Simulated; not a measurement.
# ZrNbO3: one candidate of a structure search, part 2 of 3

Aim: relax a trial structure of ZrNbO3 and see where it ends.

DFT PBE, scalar-relativistic, plane waves, PAW.

**3. A loose first relaxation**

The input, input.yaml:

```yaml
crystal:
  lattice:
    - [3.73896016, -3.8328486, 0.0]
    - [3.73896016, 3.8328486, 0.0]
    - [0.0, 0.0, 4.64295242]
  atoms:
    - { symbol: Zr, position: [0.5, 0.5, 0.5] }
    - { symbol: Nb, position: [0.0, 0.0, 0.0] }
    - { symbol: O, position: [0.0, 0.5, 0.5] }
    - { symbol: O, position: [0.5, 0.0, 0.5] }
    - { symbol: O, position: [0.0, 0.0, 0.5] }
basis:
  ecutwfc: 420
kpoints:
  mp_grid: { grid: [4, 4, 4] }
hamiltonian:
  xc: pbe
scf:
  occupations: { method: gaussian, width: 0.1 }
  lower_state_search: "off"
output:
  forces: true
  stress: true
  eigenvalues: true
  populations: true
magnetization:
  spin_polarized: true
relax:
  adjacent_minimum: "off"
  f_tol: 0.04
  max_steps: 70
  cell: { stress_tol: 0.4 }
```

The run is started by

```console
dft run input.yaml --threads 1 --pin off --max-ram 2560MiB --backend cpu --events-out ev --progress --plain --runs-dir out
```

Standard output:

```text
Warning: RAYON_NUM_THREADS=1 ignored (pool sized by the plan → 1); use --threads N
band count auto-derived: 29 (N_el = 43.0; filled up to band 22; 27 by the electrons, moments and atoms)
Engine: dft, x86_64-unknown-linux-gnu
Pseudopotentials: kind: paw
Pseudopotential: Zr, paw, valence charge 12, recommended cutoff 420 eV (normal), Zr.paw
Pseudopotential: Nb, paw, valence charge 13, recommended cutoff 420 eV (normal), Nb.paw
Pseudopotential: O, paw, valence charge 6, recommended cutoff 420 eV (normal), O.paw
Functional definition: PBE
  parameter kappa = 0.804
  parameter beta = 0.06672455060314922
  exchange = pbe_x(kappa = kappa, mu = beta*pi^2/3)
  correlation = pbe_c(beta = beta)
Crystal: 5 atoms, lattice volume = 133.075 Å³
Basis set: ecut = 420 eV, 2583 PW (Γ), exchange–correlation on 72×72×64 points (8 copies of the dense FFT grid, shifted against one another)
Bands: 29, of which v1, the nominal top of the filled ones, is band 22 counted from 1 (21 counted from 0)
Symmetry: 8 space group operations
Space group: Cmmm (ITA 65), of the structure as read, at distance tolerance 5.1e-5 Å
k-points: 21 of 64
Non-local potential: Zr, projectors of the file, l = 0: 3, l = 1: 2, l = 2: 2, l = 3: 2
Non-local potential: Nb, projectors of the file, l = 0: 3, l = 1: 2, l = 2: 2, l = 3: 1
Non-local potential: O, projectors of the file, l = 0: 2, l = 1: 2, l = 2: 1
PAW form: soft (Blöchl's): semilocal exchange-correlation on the pseudo side does not see the compensation charge
PAW one-centre angular grid: Zr, 590 points (default); XC on 64 Gauss nodes
PAW one-centre angular grid: Nb, 590 points (default); XC on 64 Gauss nodes
PAW one-centre angular grid: O, 110 points (default); XC on 64 Gauss nodes
Initial density: superposition of atomic densities (chi_scale 0.1, normalization cell, long waves kept (reshape's long-wave potential 0.07 eV rms))
Initial wavefunctions: pseudopotential atomic-orbital guess
Functional: x = pbe(κ = 0.804, μ = 0.2195149727645171), c = pbe(β = 0.06672455060314922)
SCF iter   1: F=—  HF=-10431.643242 eV  |F-HF|=—  |Δ(HF+E_count)|=         —  Δρ=8.58e-2 (↑8.58e-2 ↓8.58e-2)  dr2=9.01e1  dr2_m=0.00e0  M=0.000 μB ∫|m|=0.000 μB  β_m=0.30  ethr=3.10e-3  ⟨swp⟩=4.7  Hψ=2164  notcnv=0
preconditioner: auto → Kerker (q_TF=auto, 2.260 Å⁻¹)  [metal: Δε(μ)=0.024 eV  Ē_g=5.558 eV  σ=0.100 eV  W_gap=0.13  n_scr=26 (ndim 8)  ℏωp=16.7 eV  f_vac=0.014  D(μ)=13.37/eV (n_scr^D=170)]
spin=Collinear: Kerker preconditioning applied to the charge; magnetization (m = ρ↑ − ρ↓) channel mixes plain (no charge-response kernel on spin).
SCF iter   2: F=—  HF=-10430.486000 eV  |F-HF|=—  |Δ(HF+E_count)|=    1.16e0  Δρ=4.75e-2 (↑4.75e-2 ↓4.75e-2)  dr2=1.88e1  dr2_m=0.00e0  M=0.000 μB ∫|m|=0.000 μB  β_m=0.25  ethr=3.10e-3  ⟨swp⟩=3.0  Hψ=1399  notcnv=0  defer=27
SCF iter   3: F=—  HF=-10428.430814 eV  |F-HF|=—  |Δ(HF+E_count)|=    2.06e0  Δρ=2.29e-2 (↑2.29e-2 ↓2.29e-2)  dr2=4.83e0  dr2_m=0.00e0  M=0.000 μB ∫|m|=0.000 μB  β_m=0.48  ethr=3.10e-3  ⟨swp⟩=2.2  Hψ=1157  notcnv=0  defer=26
SCF iter   4: F=—  HF=-10428.055691 eV  |F-HF|=—  |Δ(HF+E_count)|=   3.75e-1  Δρ=1.07e-2 (↑1.07e-2 ↓1.07e-2)  dr2=1.10e0  dr2_m=0.00e0  M=0.000 μB ∫|m|=0.000 μB  β_m=0.55  ethr=3.10e-3  ⟨swp⟩=2.4  Hψ=1046  notcnv=0  defer=23
SCF iter   5: F=—  HF=-10428.380619 eV  |F-HF|=—  |Δ(HF+E_count)|=   3.25e-1  Δρ=3.09e-2 (↑3.09e-2 ↓3.09e-2)  dr2=7.68e0  dr2_m=0.00e0  M=0.000 μB ∫|m|=0.000 μB  β_m=0.39  ethr=2.56e-3  ⟨swp⟩=2.6  Hψ=1008  notcnv=0  defer=22  recentre
SCF iter   6: F=—  HF=-10419.805782 eV  |F-HF|=—  |Δ(HF+E_count)|=    8.57e0  Δρ=1.04e-1 (↑8.80e-2 ↓1.04e-1)  dr2=2.04e1  dr2_m=8.87e0  M=10.434 μB ∫|m|=10.434 μB  ethr=2.56e-3  ⟨swp⟩=2.1  Hψ=993  notcnv=0  defer=20
Mixer restart at iter 6: flushing history
SCF iter   7: F=—  HF=-10427.023453 eV  |F-HF|=—  |Δ(HF+E_count)|=         —  Δρ=4.01e-2 (↑3.93e-2 ↓4.01e-2)  dr2=4.81e0  dr2_m=1.11e0  M=6.523 μB ∫|m|=6.558 μB  β_m=0.39  ethr=2.56e-3  ⟨swp⟩=3.8  Hψ=3188  notcnv=0  defer=39
SCF iter   8: F=—  HF=-10427.408067 eV  |F-HF|=—  |Δ(HF+E_count)|=   3.85e-1  Δρ=4.46e-2 (↑2.82e-2 ↓4.46e-2)  dr2=1.79e0  dr2_m=1.25e0  M=4.962 μB ∫|m|=5.059 μB  β_m=0.41  ethr=2.56e-3  ⟨swp⟩=2.4  Hψ=2243  notcnv=0  defer=82
SCF iter   9: F=—  HF=-10427.748991 eV  |F-HF|=—  |Δ(HF+E_count)|=   3.41e-1  Δρ=2.18e-2 (↑2.18e-2 ↓1.77e-2)  dr2=4.91e-1  dr2_m=3.77e-1  M=5.347 μB ∫|m|=5.406 μB  β_m=0.37  ethr=2.56e-3  ⟨swp⟩=2.4  Hψ=2011  notcnv=0  defer=82
SCF iter  10: F=—  HF=-10428.082545 eV  |F-HF|=—  |Δ(HF+E_count)|=   3.34e-1  Δρ=2.14e-2 (↑1.48e-2 ↓2.14e-2)  dr2=4.41e-1  dr2_m=3.33e-1  M=4.006 μB ∫|m|=4.112 μB  β_m=0.59  ethr=1.14e-3  ⟨swp⟩=2.0  Hψ=1556  notcnv=0  defer=86
SCF iter  11: F=—  HF=-10428.298308 eV  |F-HF|=—  |Δ(HF+E_count)|=   2.16e-1  Δρ=1.46e-2 (↑8.47e-3 ↓1.46e-2)  dr2=2.65e-1  dr2_m=1.18e-1  M=3.442 μB ∫|m|=3.542 μB  β_m=0.69  ethr=1.03e-3  ⟨swp⟩=2.3  Hψ=1958  notcnv=0  defer=73
SCF iter  12: F=—  HF=-10428.462693 eV  |F-HF|=—  |Δ(HF+E_count)|=   1.64e-1  Δρ=1.30e-2 (↑1.30e-2 ↓1.10e-2)  dr2=1.15e0  dr2_m=2.75e-2  M=2.596 μB ∫|m|=2.787 μB  β_m=0.20  ethr=6.17e-4  ⟨swp⟩=2.2  Hψ=2214  notcnv=0  defer=48  recentre
SCF iter  13: F=—  HF=-10428.351921 eV  |F-HF|=—  |Δ(HF+E_count)|=   1.11e-1  Δρ=7.92e-3 (↑7.92e-3 ↓4.63e-3)  dr2=8.25e-2  dr2_m=3.52e-2  M=3.217 μB ∫|m|=3.309 μB  β_m=0.48  ethr=6.17e-4  ⟨swp⟩=2.1  Hψ=2058  notcnv=0  defer=50
SCF iter  14: F=—  HF=-10428.423571 eV  |F-HF|=—  |Δ(HF+E_count)|=   7.17e-2  Δρ=5.53e-3 (↑3.71e-3 ↓5.53e-3)  dr2=8.59e-2  dr2_m=1.85e-2  M=2.368 μB ∫|m|=2.745 μB  β_m=0.66  ethr=1.92e-4  ⟨swp⟩=2.1  Hψ=2129  notcnv=0  defer=53
SCF iter  15: F=—  HF=-10428.465184 eV  |F-HF|=—  |Δ(HF+E_count)|=   4.16e-2  Δρ=4.22e-3 (↑4.22e-3 ↓3.99e-3)  dr2=8.98e-3  dr2_m=1.98e-2  M=2.158 μB ∫|m|=2.987 μB  β_m=0.83  ethr=1.92e-4  ⟨swp⟩=2.0  Hψ=1809  notcnv=0  defer=54
SCF iter  16: F=—  HF=-10428.538585 eV  |F-HF|=—  |Δ(HF+E_count)|=   7.34e-2  Δρ=7.31e-3 (↑7.31e-3 ↓6.01e-3)  dr2=9.99e-2  dr2_m=4.61e-2  M=1.662 μB ∫|m|=3.585 μB  β_m=0.91  ethr=2.09e-5  ⟨swp⟩=2.1  Hψ=2360  notcnv=0  defer=55  recentre
SCF iter  17: F=—  HF=-10428.525761 eV  |F-HF|=—  |Δ(HF+E_count)|=   1.28e-2  Δρ=6.68e-3 (↑6.68e-3 ↓5.34e-3)  dr2=5.16e-2  dr2_m=4.02e-2  M=1.743 μB ∫|m|=3.455 μB  β_m=0.25  ethr=2.09e-5  ⟨swp⟩=1.6  Hψ=1405  notcnv=0  defer=55
SCF iter  18: F=—  HF=-10428.553929 eV  |F-HF|=—  |Δ(HF+E_count)|=   2.82e-2  Δρ=8.14e-3 (↑8.14e-3 ↓5.60e-3)  dr2=9.92e-2  dr2_m=5.11e-2  M=1.575 μB ∫|m|=3.755 μB  β_m=0.21  ethr=2.09e-5  ⟨swp⟩=2.0  Hψ=1799  notcnv=0  defer=55
SCF iter  19: F=—  HF=-10428.592513 eV  |F-HF|=—  |Δ(HF+E_count)|=   3.86e-2  Δρ=9.86e-3 (↑9.86e-3 ↓4.40e-3)  dr2=2.36e-1  dr2_m=5.05e-2  M=1.447 μB ∫|m|=4.137 μB  β_m=0.99  ethr=2.09e-5  ⟨swp⟩=2.0  Hψ=1906  notcnv=0  defer=56
SCF iter  20: F=—  HF=-10428.613453 eV  |F-HF|=—  |Δ(HF+E_count)|=   2.09e-2  Δρ=8.19e-3 (↑8.19e-3 ↓6.53e-3)  dr2=3.61e-1  dr2_m=1.22e-2  M=1.214 μB ∫|m|=4.739 μB  β_m=0.59  ethr=2.09e-5  ⟨swp⟩=2.8  Hψ=2650  notcnv=0  defer=62
SCF iter  21: F=—  HF=-10428.559987 eV  |F-HF|=—  |Δ(HF+E_count)|=   5.35e-2  Δρ=9.10e-3 (↑6.07e-3 ↓9.10e-3)  dr2=1.68e-1  dr2_m=5.02e-2  M=1.505 μB ∫|m|=3.499 μB  β_m=0.42  ethr=2.09e-5  ⟨swp⟩=3.1  Hψ=2885  notcnv=0  defer=54
SCF iter  22: F=—  HF=-10428.609369 eV  |F-HF|=—  |Δ(HF+E_count)|=   4.94e-2  Δρ=2.10e-3 (↑2.10e-3 ↓1.85e-3)  dr2=1.06e-2  dr2_m=2.78e-3  M=1.440 μB ∫|m|=4.188 μB  β_m=0.57  ethr=2.09e-5  ⟨swp⟩=2.5  Hψ=2392  notcnv=0  defer=57
SCF iter  23: F=—  HF=-10428.610022 eV  |F-HF|=—  |Δ(HF+E_count)|=   6.53e-4  Δρ=1.03e-3 (↑9.77e-4 ↓1.03e-3)  dr2=2.39e-3  dr2_m=7.88e-4  M=1.429 μB ∫|m|=4.332 μB  β_m=0.78  ethr=2.09e-5  ⟨swp⟩=2.1  Hψ=1855  notcnv=0  defer=55
SCF iter  24: F=—  HF=-10428.609862 eV  |F-HF|=—  |Δ(HF+E_count)|=   1.60e-4  Δρ=1.35e-3 (↑1.04e-3 ↓1.35e-3)  dr2=1.70e-3  dr2_m=1.37e-3  M=1.462 μB ∫|m|=4.255 μB  β_m=0.89  ethr=5.55e-6  ⟨swp⟩=2.0  Hψ=1727  notcnv=0  defer=55
SCF iter  25: F=—  HF=-10428.610969 eV  |F-HF|=—  |Δ(HF+E_count)|=   1.11e-3  Δρ=9.70e-4 (↑8.36e-4 ↓9.70e-4)  dr2=1.82e-3  dr2_m=8.08e-4  M=1.470 μB ∫|m|=4.288 μB  β_m=0.95  ethr=3.95e-6  ⟨swp⟩=2.0  Hψ=1628  notcnv=0  defer=55
SCF iter  26: F=—  HF=-10428.612370 eV  |F-HF|=—  |Δ(HF+E_count)|=   1.40e-3  Δρ=1.23e-3 (↑1.23e-3 ↓5.89e-4)  dr2=7.34e-3  dr2_m=4.79e-4  M=1.491 μB ∫|m|=4.427 μB  β_m=0.97  ethr=3.95e-6  ⟨swp⟩=2.0  Hψ=2038  notcnv=0  defer=55  recentre
SCF iter  27: F=—  HF=-10428.612289 eV  |F-HF|=—  |Δ(HF+E_count)|=   8.14e-5  Δρ=5.97e-4 (↑5.97e-4 ↓1.84e-4)  dr2=7.48e-4  dr2_m=7.28e-5  M=1.490 μB ∫|m|=4.409 μB  β_m=0.89  ethr=3.95e-6  ⟨swp⟩=2.0  Hψ=1524  notcnv=0  defer=55
SCF iter  28: F=—  HF=-10428.612226 eV  |F-HF|=—  |Δ(HF+E_count)|=   6.26e-5  Δρ=7.91e-5 (↑5.50e-5 ↓7.91e-5)  dr2=1.95e-5  dr2_m=3.38e-6  M=1.490 μB ∫|m|=4.411 μB  β_m=0.95  ethr=1.74e-6  ⟨swp⟩=2.0  Hψ=1453  notcnv=0  defer=55
SCF iter  29: F=—  HF=-10428.612034 eV  |F-HF|=—  |Δ(HF+E_count)|=   1.92e-4  Δρ=8.48e-5 (↑8.48e-5 ↓6.75e-5)  dr2=4.60e-5  dr2_m=1.85e-6  M=1.489 μB ∫|m|=4.414 μB  β_m=0.95  ethr=4.54e-8  ⟨swp⟩=2.0  Hψ=2004  notcnv=0  defer=57
SCF iter  30: F=—  HF=-10428.612036 eV  |F-HF|=—  |Δ(HF+E_count)|=   1.91e-6  Δρ=2.24e-5 (↑2.24e-5 ↓1.11e-5)  dr2=1.83e-6  dr2_m=6.08e-8  M=1.489 μB ∫|m|=4.410 μB  β_m=0.97  ethr=4.54e-8  ⟨swp⟩=2.1  Hψ=1617  notcnv=0  defer=57
SCF iter  31: F=—  HF=-10428.612036 eV  |F-HF|=—  |Δ(HF+E_count)|=   1.69e-7  Δρ=7.93e-6 (↑7.93e-6 ↓3.49e-6)  dr2=2.83e-7  dr2_m=1.50e-8  M=1.489 μB ∫|m|=4.410 μB  β_m=0.99  ethr=4.25e-9  ⟨swp⟩=2.0  Hψ=1450  notcnv=0  defer=57
SCF iter  32: F=-10428.612036 eV  HF=-10428.612036 eV  |F-HF|=2.34e-8  |Δ(HF+E_count)|=   4.71e-8  Δρ=3.66e-6 (↑3.66e-6 ↓9.12e-7)  dr2=4.20e-8  dr2_m=4.46e-9  M=1.489 μB ∫|m|=4.410 μB  ethr=2.33e-10  ⟨swp⟩=6.8  Hψ=4696  notcnv=0
SCF 1 converged in 32 iterations: F = -10428.612036 eV  dr2 = 4.20e-8
relax step   1: F+E_penalty+E_count = -10428.61203638 eV  Δ(F+E_penalty+E_count) = +0.000e0 eV  max|allowed force component| = 2.682e-30 eV/Å  Δτ_max = 0.0000 Å  P = -23.053 GPa  Ω = 133.075 Å³  (32 SCF iters, dr2 threshold 1.00e-7 eV, accepted)
[... from here on, the SCF cycles and remarks between the steps are left out ...]
relax step   2: F+E_penalty+E_count = -10431.05029016 eV  Δ(F+E_penalty+E_count) = -2.438e0 eV  max|allowed force component| = 9.151e-30 eV/Å  Δτ_max = 0.0000 Å  P = -24.578 GPa  Ω = 117.316 Å³  energy of the carried Pulay correction = +2.914e-2 eV  (13 SCF iters, dr2 threshold 5.00e-7 eV, accepted)
relax step   3: F+E_penalty+E_count = -10433.19482029 eV  Δ(F+E_penalty+E_count) = -2.145e0 eV  max|allowed force component| = 7.321e-29 eV/Å  Δτ_max = 0.0000 Å  P = -24.558 GPa  Ω = 104.212 Å³  energy of the carried Pulay correction = +5.628e-2 eV  (13 SCF iters, dr2 threshold 5.00e-7 eV, accepted)
relax step   4: F+E_penalty+E_count = -10435.08672503 eV  Δ(F+E_penalty+E_count) = -1.892e0 eV  max|allowed force component| = 8.362e-30 eV/Å  Δτ_max = 0.0000 Å  P = -22.770 GPa  Ω = 92.315 Å³  energy of the carried Pulay correction = +8.368e-2 eV  (19 SCF iters, dr2 threshold 5.00e-7 eV, accepted)
relax step   5: F+E_penalty+E_count = -10436.63734610 eV  Δ(F+E_penalty+E_count) = -1.551e0 eV  max|allowed force component| = 3.913e-29 eV/Å  Δτ_max = 0.0000 Å  P = -10.359 GPa  Ω = 78.577 Å³  energy of the carried Pulay correction = +1.193e-1 eV  (18 SCF iters, dr2 threshold 5.00e-7 eV, accepted)
relax step   6: F+E_penalty+E_count = -10436.77995130 eV  Δ(F+E_penalty+E_count) = -1.426e-1 eV  max|allowed force component| = 1.057e-29 eV/Å  Δτ_max = 0.0000 Å  P = +6.164 GPa  Ω = 69.356 Å³  energy of the carried Pulay correction = +1.461e-1 eV  (12 SCF iters, dr2 threshold 5.00e-7 eV, accepted)
relax step   7: F+E_penalty+E_count = -10436.87248710 eV  Δ(F+E_penalty+E_count) = -9.254e-2 eV  max|allowed force component| = 8.993e-30 eV/Å  Δτ_max = 0.0000 Å  P = -0.908 GPa  Ω = 72.771 Å³  energy of the carried Pulay correction = +1.358e-1 eV  (8 SCF iters, dr2 threshold 5.00e-7 eV, accepted)
relax step   8: F+E_penalty+E_count = -10436.87484999 eV  Δ(F+E_penalty+E_count) = -2.363e-3 eV  max|allowed force component| = 1.009e-29 eV/Å  Δτ_max = 0.0000 Å  P = +0.034 GPa  Ω = 72.384 Å³  energy of the carried Pulay correction = +1.370e-1 eV  (7 SCF iters, dr2 threshold 5.00e-7 eV, accepted)
relax step   9: F+E_penalty+E_count = -10436.85628578 eV  Δ(F+E_penalty+E_count) = +1.856e-2 eV  max|allowed force component| = 9.466e-30 eV/Å  Δτ_max = 0.0000 Å  P = -0.420 GPa  Ω = 72.384 Å³  stress off target by 5.11e-1 GPa  SCF on the basis re-selected at this cell (its energy is not comparable with the rows above)  (7 SCF iters)
relax step  10: F+E_penalty+E_count = -10436.85719009 eV  Δ(F+E_penalty+E_count) = -9.043e-4 eV  max|allowed force component| = 1.010e-29 eV/Å  Δτ_max = 0.0000 Å  P = -0.010 GPa  Ω = 72.192 Å³  energy of the carried Pulay correction = +5.903e-4 eV  (6 SCF iters, dr2 threshold 5.00e-7 eV, accepted)
relax step  11: F+E_penalty+E_count = -10436.85680318 eV  Δ(F+E_penalty+E_count) = +3.869e-4 eV  max|allowed force component| = 8.141e-29 eV/Å  Δτ_max = 0.0000 Å  P = -0.021 GPa  Ω = 72.192 Å³  stress off target by 4.14e-2 GPa  SCF on the basis re-selected at this cell (its energy is not comparable with the rows above)  (6 SCF iters)
basis re-selected at this cell: Δ(F+E_penalty+E_count) = +3.869e-4 eV, ΔP = -0.011 GPa vs the last step (what re-selecting the basis moved, of the pressure what is left beyond the Pulay correction that the steps carried, after the strain that the cell walked since its last selection, with what the two solves' SCF thresholds leave and, on support functions, any second-order correction that the steps lacked; it is no measure of the basis error at this ecutwfc). This SCF's stress stands 4.14e-2 GPa from its target on what of the cell is left free (relax.cell.stress_tol is 4.00e-1 GPa) and its largest allowed force component is 8.14e-29 eV/Å (relax.f_tol is 4.00e-2 eV/Å): within both
SCF converged after 6 iterations
Magnetization: 0.0000 μB (21.5000 up, 21.5000 down)
Absolute magnetization: 0.0000 μB (∫|ρ↑−ρ↓|, with the PAW one-centre terms)
Spin contamination: 0.0000 ħ² per cell (⟨S²⟩ above its minimum at these occupations)
Per-site moments (μB) at R_I (Å): [(-3.1155153451376965e-9, 0.9111189397170565), (6.184242587681834e-8, 0.763024386131473), (-2.3777959969977553e-8, 0.9111189397170565), (-2.377796006398265e-8, 0.9111189397170565), (-4.4527494875834044e-8, 0.763024386131473)]
Free energy (F): -10436.856803 eV
Harris-Foulkes:  -10436.856803 eV  (|F-HF|=9.46e-11)
Internal energy: -10436.842677 eV  (E = F + TS)
E sigma→0 (E₀):  -10436.849740 eV
Entropy (-TS):   -0.014126 eV (-2.825 meV/atom)
Fermi energy:    11.366264 eV
--- Per-component energies (eV) ---
  E_band       = -273.167641
  E_kinetic    = 1245.551608
  E_local      = -2747.917588  (includes V_loc(G=0)·N_el)
  E_nonlocal   = 341.876839
  E_hartree    = 930.171586
  E_xc         = -554.759601
  E_vxc        = -681.206592  (∫ρ·V_xc dr)
  E_paw        = -6499.343042  (= ΣΔE_a)
  E_vpaw       = -291.822693  (= ΣTr[D̂ρ^β])
  E_aug_tail   = 0.007139  (compensation charges beyond the density's cutoff)
  E_ewald      = -3152.429618
  E_smearing   = -0.014126  (= −TS)
  E_closure    = -0.000000  (closes the sum)
  Σ components = -10436.856803   (vs F -10436.856803, Δ=0.00e0)
--- Forces (eV/Å), atoms counted from 1 ---
  atom   1  Zr     0.00000000     0.00000000     0.00000000
  atom   2  Nb     0.00000000     0.00000000     0.00000000
  atom   3  O      0.00000000     0.00000000     0.00000000
  atom   4  O     -0.00000000    -0.00000000     0.00000000
  atom   5  O      0.00000000     0.00000000     0.00000000
  max |Σ_I F_I| component: 9.78e-29 eV/Å
--- Stress (GPa, compression-positive) ---
       -0.014630       0.000000       0.000000
        0.000000      -0.041416       0.000000
        0.000000       0.000000      -0.008445
  P = ⅓ Tr σ = -0.0215 GPa (-0.215 kbar)
--- Band table (eV; the first three rows and the last of 42) ---
  k-point 0 ↑: bands = ["-44.7310", "-38.4194", "-21.2036", "-20.6990", "-20.6898", "-16.4132", "-16.4131", "-16.3384", "-9.1740", "-6.8108", "-6.1483", "4.9936", "5.0059", "7.3591", "8.1613", "8.1998", "8.3474", "8.4889", "8.9987", "10.4925", "11.1200", "11.1585", "11.2304", "11.4112", "11.4189", "13.1588", "13.5471", "13.5867", "13.7181"]
[... 3 lines left out ...]
--- Relaxed structure (9 steps of the walk, 9 accepted, 2 SCFs on fresh bases) ---
  F+E_penalty+E_count = -10436.85680318 eV   max|allowed force component| = 8.141e-29 eV/Å   (the final SCF, on the basis selected at the relaxed cell)
  cell:  # Å, volume = 72.1923 Å³
    - [3.1102542780421594, -3.1370422846638437, 0.0]
    - [3.1102542780421594, 3.1370422846638437, 0.0]
    - [0.0, 0.0, 3.6995121751828997]
  atoms:
    - { symbol: Zr, position: [0.5000000000000001, 0.5000000000000001, 0.5] }
    - { symbol: Nb, position: [2.1430081443163757e-35, 2.1125845477251693e-35, 0.0] }
    - { symbol: O, position: [5.551115123125783e-17, 0.5, 0.5] }
    - { symbol: O, position: [0.5, 5.551115123125783e-17, 0.5] }
    - { symbol: O, position: [-2.957666784442639e-35, -2.988090381033846e-35, 0.5] }
--- Löwdin populations: 5 sites ---
  site symbol       q [e]    m [muB]
     0     Zr     11.0296    -0.0000
     1     Nb     12.0848     0.0000
     2      O      6.6616    -0.0000
     3      O      6.6616    -0.0000
     4      O      6.3623    -0.0000
  spilling = 0.004655 (of n_electrons = 43.000000)
```

Wall time 4 min (1 thread of Intel Xeon at 2.50GHz (Skylake/Cascade Lake), shared host); peak memory 0.52 GiB.

Relaxation path:

| step | E - E(step 1) (eV/cell) | largest force component (eV/Å) | pressure (GPa) | volume (Å³) |
| --- | --- | --- | --- | --- |
| 1 | 0.0000 | 0.0000 | -23.05 | 133.08 |
| 2 | -2.4383 | 0.0000 | -24.58 | 117.32 |
| 3 | -4.5828 | 0.0000 | -24.56 | 104.21 |
| 4 | -6.4747 | 0.0000 | -22.77 | 92.31 |
| 5 | -8.0253 | 0.0000 | -10.36 | 78.58 |
| 6 | -8.1679 | 0.0000 | 6.16 | 69.36 |
| 7 | -8.2605 | 0.0000 | -0.91 | 72.77 |
| 8 | -8.2628 | 0.0000 | 0.03 | 72.38 |
| 9 | -8.2442 | 0.0000 | -0.42 | 72.38 |
| 10 | -8.2452 | 0.0000 | -0.01 | 72.19 |
| 11 | -8.2448 | 0.0000 | -0.02 | 72.19 |

Step 1 is the start. Steps 9, 11 each repeat the geometry before them on a plane-wave basis chosen anew, so the energy can jump there without any move.

Lengths and angles in the start's conventional setting:

|  | before | after | change |
| --- | --- | --- | --- |
| a (Å) | 7.478 | 6.221 | -16.8 % |
| b (Å) | 7.666 | 6.274 | -18.2 % |
| c (Å) | 4.643 | 3.700 | -20.3 % |
| volume (Å³/atom) | 26.62 | 14.44 | -45.8 % |
| shortest distance (Å) | 2.321 | 1.850 | -20.3 % |
| space group (0.01 Å) | Cmmm | Cmmm | same |

Forces and stress were held to the start's 8 operations: a distortion of lower symmetry was not tested.

By site:

| atom | Löwdin electrons |
| --- | --- |
| Zr1 | 11.03 |
| Nb2 | 12.08 |
| O3 | 6.66 |
| O4 | 6.66 |
| O5 | 6.36 |

The Löwdin counts miss 0.20 of the 43 electrons, which the atomic orbitals do not span, so they are no charges.

**4. Coarse relaxation, continued**

The end of the coarse run is made exact in the group found at a tolerance of 0.06 Å and reduced to its primitive cell. The moments had died out, so spin is switched off.

Edit input.yaml of step 3 so:

```diff
@@ -2,5 +2,5 @@
   lattice:
-    - [3.73896016, -3.8328486, 0.0]
-    - [3.73896016, 3.8328486, 0.0]
-    - [0.0, 0.0, 4.64295242]
+    - [3.110254278, -3.1370422847, 0.0]
+    - [3.110254278, 3.1370422847, 0.0]
+    - [0.0, 0.0, 3.6995121752]
   atoms:
@@ -14,3 +14,3 @@
 kpoints:
-  mp_grid: { grid: [4, 4, 4] }
+  mp_grid: { grid: [4, 4, 6] }
 hamiltonian:
@@ -24,5 +24,2 @@
   eigenvalues: true
-  populations: true
-magnetization:
-  spin_polarized: true
 relax:
```

The run is started by

```console
dft run input.yaml --threads 1 --pin off --max-ram 2560MiB --backend cpu --events-out ev --progress --plain --runs-dir out
```

Standard output (excerpt; [...] marks lines left out):

```text
[...]
relax step   3: F+E_penalty+E_count = -10436.89536137 eV  Δ(F+E_penalty+E_count) = -7.641e-4 eV  max|allowed force component| = 2.524e-30 eV/Å  Δτ_max = 0.0000 Å  P = -0.220 GPa  Ω = 72.386 Å³  stress off target by 3.75e-1 GPa  SCF on the basis re-selected at this cell (its energy is not [...]
SCF converged after 6 iterations
Free energy (F): -10436.895361 eV
[...]
E sigma→0 (E₀):  -10436.893323 eV
[...]
    - [3.1212031122661865, -3.150174013571066, 0.0]
    - [3.1212031122661865, 3.150174013571066, 0.0]
    - [0.0, 0.0, 3.681037858581441]
  atoms:
    - { symbol: Zr, position: [0.5, 0.5, 0.49999999999999994] }
    - { symbol: Nb, position: [3.837073606284318e-37, -3.837073606284318e-37, 0.0] }
    - { symbol: O, position: [0.0, 0.5, 0.49999999999999994] }
    - { symbol: O, position: [0.5, 0.0, 0.49999999999999994] }
    - { symbol: O, position: [3.837073606284318e-37, -3.837073606284318e-37, 0.49999999999999994] }
```

Wall time 19 s (1 thread of Intel Xeon at 2.50GHz (Skylake/Cascade Lake), shared host); peak memory 0.41 GiB.

(Continued in part 3 of 3.)
